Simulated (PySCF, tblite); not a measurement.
# C6H9BS: Lewis adducts

Aim: compute the Lewis adducts of C6H9BS (`CB(C)c1ccsc1`).

Programs: tblite 0.8.0 and PySCF 2.14.0, with routines of our own; each step states its level. All values are computed. Atoms count from 0.

## (1) The system as given

17 atoms, charge 0, multiplicity 1; geometry from: start built from the parent or by distance geometry.

## (2) Geometry optimisation with GFN2-xTB

Job settings and geometry (Å):

```
{"job": {"kind": "relax", "xc": "GFN2-xTB", "basis": "xTB"}, "charge": 0, "multiplicity": 1}
C     -1.577000    -1.326200     0.353200
B     -0.885000     0.080800     0.034700
C     -1.733100     1.388300    -0.099800
C      0.692700     0.155000    -0.101000
C      1.531900    -0.983000     0.058900
C      2.871300    -0.689500    -0.120400
S      3.029100     0.963600    -0.421700
C      1.400900     1.327900    -0.336900
H     -1.213300    -1.734100     1.320500
H     -1.374600    -2.040300    -0.451200
H     -2.699800    -1.193000     0.417200
H     -2.838100     1.164700     0.022900
H     -1.600000     1.828400    -1.096300
H     -1.438400     2.134500     0.656300
H      1.171400    -1.963700     0.251500
H      3.688400    -1.397200    -0.031800
H      0.959700     2.308000    -0.475900
```

Command:

```bash
$ OMP_NUM_THREADS=1 python redox_run.py task.json out
```

One launch serves the whole session: the jobs run in the order shown.

Standard output:

```text
step      E/eV     max force
  0    -595.09706    2.600
  1    -595.31561    0.955
  2    -595.36525    0.662
  3    -595.39030    0.360
  4    -595.40336    0.240
  5    -595.40824    0.163
  6    -595.41141    0.123
  7    -595.41341    0.122
  8    -595.41515    0.129
  9    -595.41650    0.105
 10    -595.41744    0.076
 11    -595.41799    0.063
 12    -595.41833    0.053
 13    -595.41858    0.037
 14    -595.41876    0.041
 15    -595.41893    0.041
 16    -595.41913    0.054
 17    -595.41931    0.049
 18    -595.41943    0.023
 19    -595.41950    0.029
 20    -595.41958    0.029
 21    -595.41969    0.043
 22    -595.41980    0.040
 23    -595.41988    0.020
 24    -595.41992    0.021
 25    -595.41995    0.018
 26    -595.41997    0.015
 27    -595.41999    0.009
 28    -595.38984    0.744
 29    -595.41160    0.356
 30    -595.41882    0.249
 31    -595.42002    0.151
 32    -595.42060    0.053
 33    -595.42066    0.030
 34    -595.42070    0.015
 35    -595.42072    0.014
 36    -595.42076    0.017
 37    -595.42080    0.018
 38    -595.42084    0.014
 39    -595.42088    0.017
 40    -595.42091    0.016
 41    -595.42094    0.011
 42    -595.42096    0.009
```

The steps of the relaxation: (not every step is listed) (the energy doesn't fall at every step)

| step | energy from step 0 (eV) | largest force (eV/Å) |
| --- | --- | --- |
| 0 | 0.0000 | 2.5998 |
| 1 | -0.2185 | 0.9551 |
| 2 | -0.2682 | 0.6622 |
| 3 | -0.2932 | 0.3604 |
| 4 | -0.3063 | 0.2395 |
| 5 | -0.3112 | 0.1632 |
| 6 | -0.3143 | 0.1228 |
| 7 | -0.3163 | 0.1219 |
| 8 | -0.3181 | 0.1291 |
| 10 | -0.3204 | 0.0764 |
| 12 | -0.3213 | 0.0526 |
| 14 | -0.3217 | 0.0408 |
| 16 | -0.3221 | 0.0541 |
| 18 | -0.3224 | 0.0234 |
| 20 | -0.3225 | 0.0287 |
| 22 | -0.3227 | 0.0395 |
| 24 | -0.3229 | 0.0206 |
| 26 | -0.3229 | 0.0152 |
| 28 | -0.2928 | 0.7444 |
| 30 | -0.3218 | 0.2488 |
| 32 | -0.3235 | 0.0530 |
| 34 | -0.3236 | 0.0152 |
| 36 | -0.3237 | 0.0172 |
| 37 | -0.3237 | 0.0180 |
| 38 | -0.3238 | 0.0145 |
| 39 | -0.3238 | 0.0175 |
| 40 | -0.3238 | 0.0161 |
| 41 | -0.3239 | 0.0111 |
| 42 | -0.3239 | 0.0093 |

Close pairs (by a distance rule), those that changed most:

| bond | before (Å) | after (Å) | change (Å) |
| --- | --- | --- | --- |
| C2–H11 | 1.134 | 1.087 | -0.047 |
| C0–H10 | 1.132 | 1.087 | -0.045 |
| S6–C7 | 1.671 | 1.713 | +0.042 |
| C5–S6 | 1.688 | 1.725 | +0.037 |
| B1–C3 | 1.585 | 1.551 | -0.034 |
| C4–C5 | 1.383 | 1.351 | -0.031 |
| C0–B1 | 1.600 | 1.579 | -0.021 |
| C0–H8 | 1.111 | 1.091 | -0.020 |

The final coordinates are the input of the step that follows.

## (3) Infrared spectrum with GFN2-xTB

Job settings and geometry (Å):

```
{"job": {"kind": "ir", "xc": "GFN2-xTB", "basis": "xTB"}, "charge": 0, "multiplicity": 1}
C     -1.595257    -1.319345     0.299966
B     -0.894499     0.075276     0.058660
C     -1.742796     1.402407    -0.062186
C      0.650232     0.129882    -0.068636
C      1.533975    -0.985185     0.081557
C      2.839423    -0.676658    -0.082539
S      3.064484     0.996250    -0.435930
C      1.374364     1.259545    -0.349660
H     -1.349243    -1.691573     1.295045
H     -1.247937    -2.079820    -0.397817
H     -2.679528    -1.279704     0.233083
H     -2.777136     1.285301     0.251943
H     -1.763037     1.729171    -1.102527
H     -1.314435     2.227210     0.504108
H      1.190206    -1.978184     0.308507
H      3.696444    -1.318674    -0.021637
H      1.000873     2.249958    -0.519988
```

Standard output:

```text
mode    cm-1     km/mol
  1      11.2      0.66
  2      57.3      1.40
  3      74.9      2.09
  4     122.4      0.01
  5     154.1      0.26
  6     268.5      0.08
  7     356.8      0.46
  8     364.2      1.54
  9     417.8      0.43
 10     484.1      2.56
 11     587.3      3.09
 12     617.7      1.13
 13     695.6      3.58
 14     755.4      0.48
 15     763.9     14.64
 16     770.8      5.32
 17     830.7     16.56
 18     844.9      2.18
 19     868.9     31.18
 20     879.8     37.11
 21     880.3    103.17
 22     897.9      1.12
 23    1063.0     38.61
 24    1085.2      0.86
 25    1134.0    116.65
 26    1158.3     30.81
 27    1209.0    127.82
 28    1346.9     63.81
 29    1383.1     46.53
 30    1390.6     12.56
 31    1430.8    222.49
 32    1488.2      0.02
 33    1491.7      1.93
 34    1499.1      1.73
 35    1502.7      0.40
 36    1526.3     51.50
 37    2994.7      1.39
 38    2997.4     53.71
 39    3017.6     25.18
 40    3023.4     30.13
 41    3037.5      9.93
 42    3042.1     80.42
 43    3131.2     13.15
 44    3154.4     16.40
 45    3159.9      5.45
ZPE 346.747  H(298)-E 374.460  G(298)-E 255.319 kJ/mol  S 399.60 J/(mol K)
```

The strongest bands and the atoms that carry them (share of the mass-weighted mode):

| cm⁻¹ | km/mol | atoms |
| --- | --- | --- |
| 880 | 103.2 | B1 20 %, H9 16 %, H13 14 %, C0 10 % |
| 1134 | 116.7 | B1 60 % |
| 1209 | 127.8 | B1 30 %, H14 20 %, H15 14 % |
| 1347 | 63.8 | C3 47 %, C4 24 % |
| 1431 | 222.5 | C3 41 %, C7 27 %, C5 15 %, C4 11 % |
| 1526 | 51.5 | C4 41 %, C5 28 %, C3 15 % |
| 2997 | 53.7 | H8 46 %, H12 39 % |
| 3042 | 80.4 | H10 70 %, H11 22 % |

## (4) Geometry optimisation at PBE0-D3(BJ)/ma-def2-SVP

The job, as its differences from that of step 3:

```diff
@@ -1,2 +1,2 @@
-{"job": {"kind": "ir", "xc": "GFN2-xTB", "basis": "xTB"}, "charge": 0, "multiplicity": 1}
+{"job": {"xc": "PBE0", "basis": "ma-def2-SVP", "d3": "d3bj", "grid": 1, "kind": "geom"}, "charge": 0, "multiplicity": 1}
 C     -1.595257    -1.319345     0.299966
```

Standard output:

```text
step   0  E = -656.36108992  max force = 0.012557
step   1  E = -656.36327140  max force = 0.001878
step   2  E = -656.36336279  max force = 0.000390
step   3  E = -656.36364064  max force = 0.004041
step   4  E = -656.36380673  max force = 0.004352
step   5  E = -656.36404779  max force = 0.001385
step   6  E = -656.36410824  max force = 0.000400
step   7  E = -656.36412642  max force = 0.000504
step   8  E = -656.36414034  max force = 0.000234
optimisation converged
```

Wall time 1.9 min (1 thread of Arm Neoverse V2, shared host); peak memory 0.8 GiB.

Relaxation path:

| step | energy from step 0 (eV) | largest force component (eV/Å) |
| --- | --- | --- |
| 0 | 0.0000 | 0.6457 |
| 1 | -0.0594 | 0.0966 |
| 2 | -0.0618 | 0.0201 |
| 3 | -0.0694 | 0.2078 |
| 4 | -0.0739 | 0.2238 |
| 5 | -0.0805 | 0.0712 |
| 6 | -0.0821 | 0.0206 |
| 7 | -0.0826 | 0.0259 |
| 8 | -0.0830 | 0.0120 |

Distances of close pairs at the start and the end, largest changes first:

| bond | before (Å) | after (Å) | change (Å) |
| --- | --- | --- | --- |
| C7–H16 | 1.072 | 1.090 | +0.018 |
| C0–H8 | 1.091 | 1.108 | +0.017 |
| C5–H15 | 1.073 | 1.090 | +0.017 |
| C4–H14 | 1.075 | 1.092 | +0.016 |
| C2–H12 | 1.091 | 1.107 | +0.016 |
| C2–H11 | 1.087 | 1.103 | +0.015 |
| C4–C5 | 1.351 | 1.366 | +0.015 |
| C0–H10 | 1.087 | 1.101 | +0.014 |

Final coordinates:

```xyz
17

C    -1.6392   -1.2829    0.1296
B    -0.8778    0.0901   -0.0021
C    -1.7227    1.4152   -0.0926
C     0.6811    0.1158   -0.0238
C     1.5508   -1.0292    0.0007
C     2.8805   -0.7153   -0.0191
S     3.1158    0.9914   -0.0703
C     1.4310    1.2785   -0.0629
H    -1.6909   -1.5118    1.2124
H    -1.1317   -2.1397   -0.3392
H    -2.6800   -1.2443   -0.2270
H    -2.5860    1.3895    0.5930
H    -2.1610    1.4540   -1.1084
H    -1.1766    2.3565    0.0633
H     1.1919   -2.0595    0.0323
H     3.7374   -1.3883   -0.0083
H     1.0633    2.3043   -0.0854
```

| at the end point | value |
| --- | --- |
| point group (found at 0.08 Å tolerance) | C1 |
| rotational constants (GHz, main isotopes) | 3.714, 1.070, 0.839 |
| dipole moment (D) | 0.24 |

## (5) Relaxing the molecule with GFN2-xTB

This step treats C3H9N, `CN(C)C`.

Job settings and geometry (Å):

```
{"job": {"kind": "relax", "xc": "GFN2-xTB", "basis": "xTB"}, "charge": 0, "multiplicity": 1}
N      0.022400     0.002400     0.044000
C      0.188300     1.382500     0.263400
C     -1.256200    -0.559500     0.221500
C      1.087000    -0.807000    -0.290000
H     -0.445300     1.957100    -0.409200
H     -0.172600     1.592000     1.315800
H      1.270100     1.653800     0.164700
H     -1.981500     0.048900    -0.399100
H     -1.367200    -1.629900     0.014200
H     -1.625900    -0.393400     1.276800
H      1.155500    -1.025400    -1.376100
H      1.066200    -1.847300     0.196200
H      2.050300    -0.373400     0.063800
```

Standard output:

```text
step      E/eV     max force
  0    -378.28571    2.984
  1    -378.48177    0.671
  2    -378.52160    0.421
  3    -378.54167    0.318
  4    -378.55685    0.230
  5    -378.56017    0.157
  6    -378.56321    0.165
  7    -378.56526    0.105
  8    -378.56669    0.098
  9    -378.56746    0.097
 10    -378.56826    0.103
 11    -378.56946    0.118
 12    -378.57129    0.130
 13    -378.57389    0.180
 14    -378.57791    0.241
 15    -378.58467    0.324
 16    -378.59480    0.448
 17    -378.61788    0.647
 18    -378.64105    0.497
 19    -378.66146    0.441
 20    -378.67783    0.395
 21    -378.69303    0.396
 22    -378.73732    0.392
 23    -378.75539    0.279
 24    -378.77222    0.273
 25    -378.78082    0.296
 26    -378.78803    0.213
 27    -378.79410    0.166
 28    -378.79828    0.142
 29    -378.80216    0.156
 30    -378.80537    0.162
 31    -378.80835    0.132
 32    -378.81143    0.130
 33    -378.81563    0.153
 34    -378.82185    0.211
 35    -378.82942    0.282
 36    -378.83693    0.305
 37    -378.84611    0.272
 38    -378.85793    0.291
 39    -378.87232    0.306
 40    -378.88684    0.275
 41    -378.89754    0.252
 42    -378.90323    0.154
 43    -378.90148    0.250
 44    -378.90695    0.082
 45    -378.90756    0.049
 46    -378.90811    0.044
 47    -378.90826    0.040
 48    -378.90852    0.030
 49    -378.90890    0.034
 50    -378.90908    0.035
 51    -378.90926    0.038
 52    -378.90942    0.036
 53    -378.90959    0.028
 54    -378.90972    0.027
 55    -378.90980    0.023
 56    -378.90986    0.019
 57    -378.90991    0.014
 58    -378.90994    0.010
 59    -378.90995    0.008
```

Along the way: (not every step is listed)

| step | energy from step 0 (eV) | largest force (eV/Å) |
| --- | --- | --- |
| 0 | 0.0000 | 2.9843 |
| 1 | -0.1961 | 0.6712 |
| 2 | -0.2359 | 0.4207 |
| 3 | -0.2560 | 0.3180 |
| 4 | -0.2711 | 0.2295 |
| 5 | -0.2745 | 0.1569 |
| 6 | -0.2775 | 0.1649 |
| 7 | -0.2796 | 0.1048 |
| 8 | -0.2810 | 0.0980 |
| 12 | -0.2856 | 0.1299 |
| 16 | -0.3091 | 0.4484 |
| 20 | -0.3921 | 0.3954 |
| 24 | -0.4865 | 0.2726 |
| 28 | -0.5126 | 0.1422 |
| 32 | -0.5257 | 0.1295 |
| 36 | -0.5512 | 0.3053 |
| 40 | -0.6011 | 0.2754 |
| 44 | -0.6212 | 0.0819 |
| 48 | -0.6228 | 0.0304 |
| 52 | -0.6237 | 0.0358 |
| 54 | -0.6240 | 0.0267 |
| 55 | -0.6241 | 0.0228 |
| 56 | -0.6241 | 0.0194 |
| 57 | -0.6242 | 0.0142 |
| 58 | -0.6242 | 0.0100 |
| 59 | -0.6242 | 0.0081 |

Close pairs (by a distance rule), those that changed most:

| bond | before (Å) | after (Å) | change (Å) |
| --- | --- | --- | --- |
| N0–C3 | 1.378 | 1.447 | +0.069 |
| C3–H11 | 1.148 | 1.089 | -0.060 |
| C1–H5 | 1.132 | 1.089 | -0.043 |
| C2–H9 | 1.130 | 1.089 | -0.041 |
| N0–C1 | 1.407 | 1.447 | +0.040 |
| N0–C2 | 1.408 | 1.447 | +0.039 |
| C1–H6 | 1.120 | 1.089 | -0.030 |
| C2–H7 | 1.132 | 1.102 | -0.030 |

The final coordinates are the input of the step that follows.

## (6) Harmonic vibrations with GFN2-xTB

Job settings and geometry (Å):

```
{"job": {"kind": "ir", "xc": "GFN2-xTB", "basis": "xTB"}, "charge": 0, "multiplicity": 1}
N      0.133559    -0.108427     0.525701
C      0.217638     1.328902     0.381195
C     -1.225913    -0.575934     0.359059
C      1.038401    -0.778696    -0.383103
H     -0.057511     1.672510    -0.629542
H     -0.449673     1.800241     1.100985
H      1.237443     1.649066     0.590462
H     -1.636860    -0.348864    -0.638311
H     -1.253512    -1.654409     0.507768
H     -1.859009    -0.105821     1.110457
H      0.802057    -0.583715    -1.441993
H      0.989304    -1.852551    -0.209620
H      2.055300    -0.441328    -0.187106
```

Standard output:

```text
mode    cm-1     km/mol
  1     217.9      0.00
  2     236.2      0.25
  3     237.7      0.26
  4     372.2     11.41
  5     422.6      0.65
  6     423.9      0.65
  7     872.0     20.79
  8    1025.1      0.00
  9    1060.1      8.65
 10    1060.6      8.14
 11    1080.4      9.04
 12    1080.6      9.15
 13    1190.3     15.65
 14    1276.1      4.99
 15    1277.3      5.18
 16    1412.8      2.85
 17    1412.9      2.86
 18    1429.2      0.01
 19    1486.5      2.32
 20    1486.9      4.09
 21    1487.1      3.85
 22    1495.7      1.67
 23    1495.8      1.62
 24    1505.1     10.60
 25    2832.0     25.89
 26    2832.6     26.29
 27    2847.6    245.80
 28    3008.4      2.01
 29    3013.8      6.27
 30    3015.1     14.44
 31    3017.0     26.87
 32    3018.6     82.09
 33    3020.3    107.11
ZPE 308.940  H(298)-E 326.087  G(298)-E 239.444 kJ/mol  S 290.60 J/(mol K)
```

The strongest bands and the atoms that carry them (share of the mass-weighted mode):

| cm⁻¹ | km/mol | atoms |
| --- | --- | --- |
| 872 | 20.8 | C2 23 %, C3 23 %, C1 23 %, N0 11 % |
| 1190 | 15.7 | N0 22 %, H4 10 % |
| 2832 | 25.9 | H4 61 %, H7 28 % |
| 2833 | 26.3 | H10 56 %, H7 33 % |
| 2848 | 245.8 | H10 33 %, H7 32 %, H4 28 % |
| 3017 | 26.9 | H11 36 %, H12 20 %, H5 13 %, H8 13 % |
| 3019 | 82.1 | H5 29 %, H11 18 %, H8 17 %, H12 14 % |
| 3020 | 107.1 | H5 40 %, H11 28 %, H8 18 % |

## (7) Geometry optimisation at PBE0-D3(BJ)/ma-def2-SVP

This step treats C₃H₉N, `CN(C)C`.

The job, as its differences from that of step 6:

```diff
@@ -1,2 +1,2 @@
-{"job": {"kind": "ir", "xc": "GFN2-xTB", "basis": "xTB"}, "charge": 0, "multiplicity": 1}
+{"job": {"xc": "PBE0", "basis": "ma-def2-SVP", "d3": "d3bj", "grid": 1, "kind": "geom"}, "charge": 0, "multiplicity": 1}
 N      0.133559    -0.108427     0.525701
```

Standard output:

```text
step   0  E = -174.14174045  max force = 0.012452
step   1  E = -174.14294659  max force = 0.002112
step   2  E = -174.14296720  max force = 0.000127
step   3  E = -174.14296228  max force = 0.000176
step   4  E = -174.14296642  max force = 0.000159
optimisation converged
```

It took 14 s on 1 thread of Arm Neoverse V2, shared host; peak memory 0.48 GiB.

Along the way:

| step | energy from step 0 (eV) | largest force component (eV/Å) |
| --- | --- | --- |
| 0 | 0.0000 | 0.6403 |
| 1 | -0.0328 | 0.1086 |
| 2 | -0.0334 | 0.0065 |
| 3 | -0.0332 | 0.0091 |
| 4 | -0.0334 | 0.0082 |

Close pairs (by a distance rule), those that changed most:

| bond | before (Å) | after (Å) | change (Å) |
| --- | --- | --- | --- |
| C3–H10 | 1.102 | 1.115 | +0.013 |
| C2–H7 | 1.102 | 1.115 | +0.013 |
| C1–H4 | 1.102 | 1.115 | +0.013 |
| C1–H5 | 1.089 | 1.101 | +0.012 |
| C3–H11 | 1.089 | 1.101 | +0.012 |
| C2–H8 | 1.089 | 1.101 | +0.012 |
| C1–H6 | 1.089 | 1.101 | +0.012 |
| C3–H12 | 1.089 | 1.101 | +0.012 |

Final coordinates:

```
N     0.12634   -0.10004    0.49399
C     0.21673    1.33276    0.38437
C    -1.22513   -0.57991    0.36527
C     1.04031   -0.77999   -0.38677
H    -0.07802    1.71232   -0.62203
H    -0.43751    1.81242    1.12852
H     1.24816    1.66441    0.57961
H    -1.66479   -0.38067   -0.64009
H    -1.26004   -1.66673    0.53695
H    -1.87200   -0.09958    1.11543
H     0.81962   -0.60255   -1.46546
H     1.00105   -1.86591   -0.21034
H     2.07151   -0.44518   -0.19587
```

| at the end point | value |
| --- | --- |
| point group (found at 0.08 Å tolerance) | C3v |
| rotational constants (GHz, main isotopes) | 8.761, 8.760, 4.941 |
| dipole moment (D) | 0.52 |

## (8) Single point (C6H9BS): wB97X-D3(BJ)/ma-def2-SVP

Geometry: PBE0-D3(BJ)/ma-def2-SVP.

Job settings and geometry (Å):

```
{"job": {"kind": "sp", "xc": "wB97X", "basis": "ma-def2-SVP", "d3": "d3bj", "grid": 2}, "charge": 0, "multiplicity": 1}
C     -1.639222    -1.282883     0.129594
B     -0.877769     0.090066    -0.002102
C     -1.722702     1.415215    -0.092632
C      0.681064     0.115772    -0.023848
C      1.550803    -1.029156     0.000737
C      2.880479    -0.715255    -0.019061
S      3.115843     0.991365    -0.070313
C      1.430993     1.278518    -0.062892
H     -1.690911    -1.511817     1.212435
H     -1.131728    -2.139701    -0.339241
H     -2.679983    -1.244348    -0.226989
H     -2.585996     1.389509     0.592980
H     -2.160960     1.453964    -1.108410
H     -1.176636     2.356482     0.063296
H      1.191852    -2.059477     0.032310
H      3.737437    -1.388308    -0.008258
H      1.063324     2.304339    -0.085420
```

Standard output:

```text
coarse grid: 14808 points
cycle   1  E = -656.8535661250  dE =  1.426e+00  |g| = 3.514e-01  |ddm| = 9.997e+00
cycle   2  E = -656.8818427368  dE = -2.828e-02  |g| = 2.446e-01  |ddm| = 3.469e+00
cycle   3  E = -656.8963197382  dE = -1.448e-02  |g| = 6.115e-02  |ddm| = 5.392e-01
cycle   4  E = -656.8974466435  dE = -1.127e-03  |g| = 2.359e-02  |ddm| = 5.455e-01
cycle   5  E = -656.8976035332  dE = -1.569e-04  |g| = 3.971e-03  |ddm| = 1.374e-01
cycle   6  E = -656.8976109961  dE = -7.463e-06  |g| = 1.372e-03  |ddm| = 5.544e-02
final grid: 138552 points
cycle   7  E = -656.9658203165  dE = -1.960e-05  |g| = 2.404e-03  |ddm| = 1.358e-01
cycle   8  E = -656.9658212564  dE = -9.399e-07  |g| = 1.680e-03  |ddm| = 1.602e-02
cycle   9  E = -656.9658220050  dE = -7.485e-07  |g| = 2.169e-04  |ddm| = 7.596e-03
cycle  10  E = -656.9658220200  dE = -1.508e-08  |g| = 1.460e-04  |ddm| = 2.050e-03
cycle  11  E = -656.9658220266  dE = -6.509e-09  |g| = 2.372e-05  |ddm| = 8.465e-04
converged SCF energy = -656.9658220266
```

It took 15 s on 1 thread of Arm Neoverse V2, shared host; peak memory 0.96 GiB.

The fields below are evaluated on a grid from the run's orbitals.

Frontier orbitals at wB97X/ma-def2-SVP, with the share of their density that lies nearest to each atom:

| orbital | energy (eV) | lies on |
| --- | --- | --- |
| HOMO | -9.33 | C5, C7 about 30 % each; C3, C4 about 13 % each |
| LUMO | 0.75 | B1 27 %; C7 23 %; S6 14 % |

ELF in a plane through or near 13 of the atoms.

Values, 10 rows by 14 columns:
```
0.00 0.00 0.00 0.00 0.00 0.00 0.00 0.00 0.00 0.00 0.00 0.00 0.00 0.00
0.00 0.00 0.00 0.00 0.00 0.00 0.03 0.00 0.00 0.00 0.00 0.00 0.00 0.00
0.00 0.00 0.16 0.74 0.36 0.10 1.00 0.10 0.94 0.79 0.02 0.00 0.00 0.00
0.00 0.00 0.44 0.86 0.22 0.70 0.82 0.03 0.92 0.72 0.19 0.02 0.00 0.00
0.00 0.00 0.03 0.59 0.59 0.35 0.85 0.48 0.91 0.27 0.65 0.08 0.00 0.00
0.00 0.01 0.81 0.87 0.26 0.49 0.46 0.72 0.32 0.13 0.02 0.00 0.00 0.00
0.00 0.01 0.96 0.92 0.25 0.91 0.42 0.29 0.30 0.95 0.96 0.03 0.00 0.00
0.00 0.00 0.00 0.00 0.16 0.99 0.19 0.96 0.90 0.64 0.78 0.01 0.00 0.00
0.00 0.00 0.00 0.00 0.00 0.04 0.00 0.30 0.23 0.03 0.00 0.00 0.00 0.00
0.00 0.00 0.00 0.00 0.00 0.00 0.00 0.00 0.00 0.00 0.00 0.00 0.00 0.00
```
The map spans 13.0 Å across and 10.1 Å up, centred on the molecule. Atoms in the plane (x, y in Å): C0 (1.4, -1.5), B1 (0.9, -0.1), C2 (1.9, 1.1), C3 (-0.7, 0.2), C4 (-1.7, -0.8), C5 (-3.0, -0.2), S6 (-2.9, 1.5), C7 (-1.2, 1.5), H10 (2.4, -1.6), H13 (1.5, 2.1), H14 (-1.5, -1.8), H15 (-3.9, -0.8), H16 (-0.7, 2.4).

On the surface of density 0.002 e/bohr³ the electrostatic potential runs from -0.58 V near C4 to 1.11 V near H16.

(Part 1 of 4 ends here.)
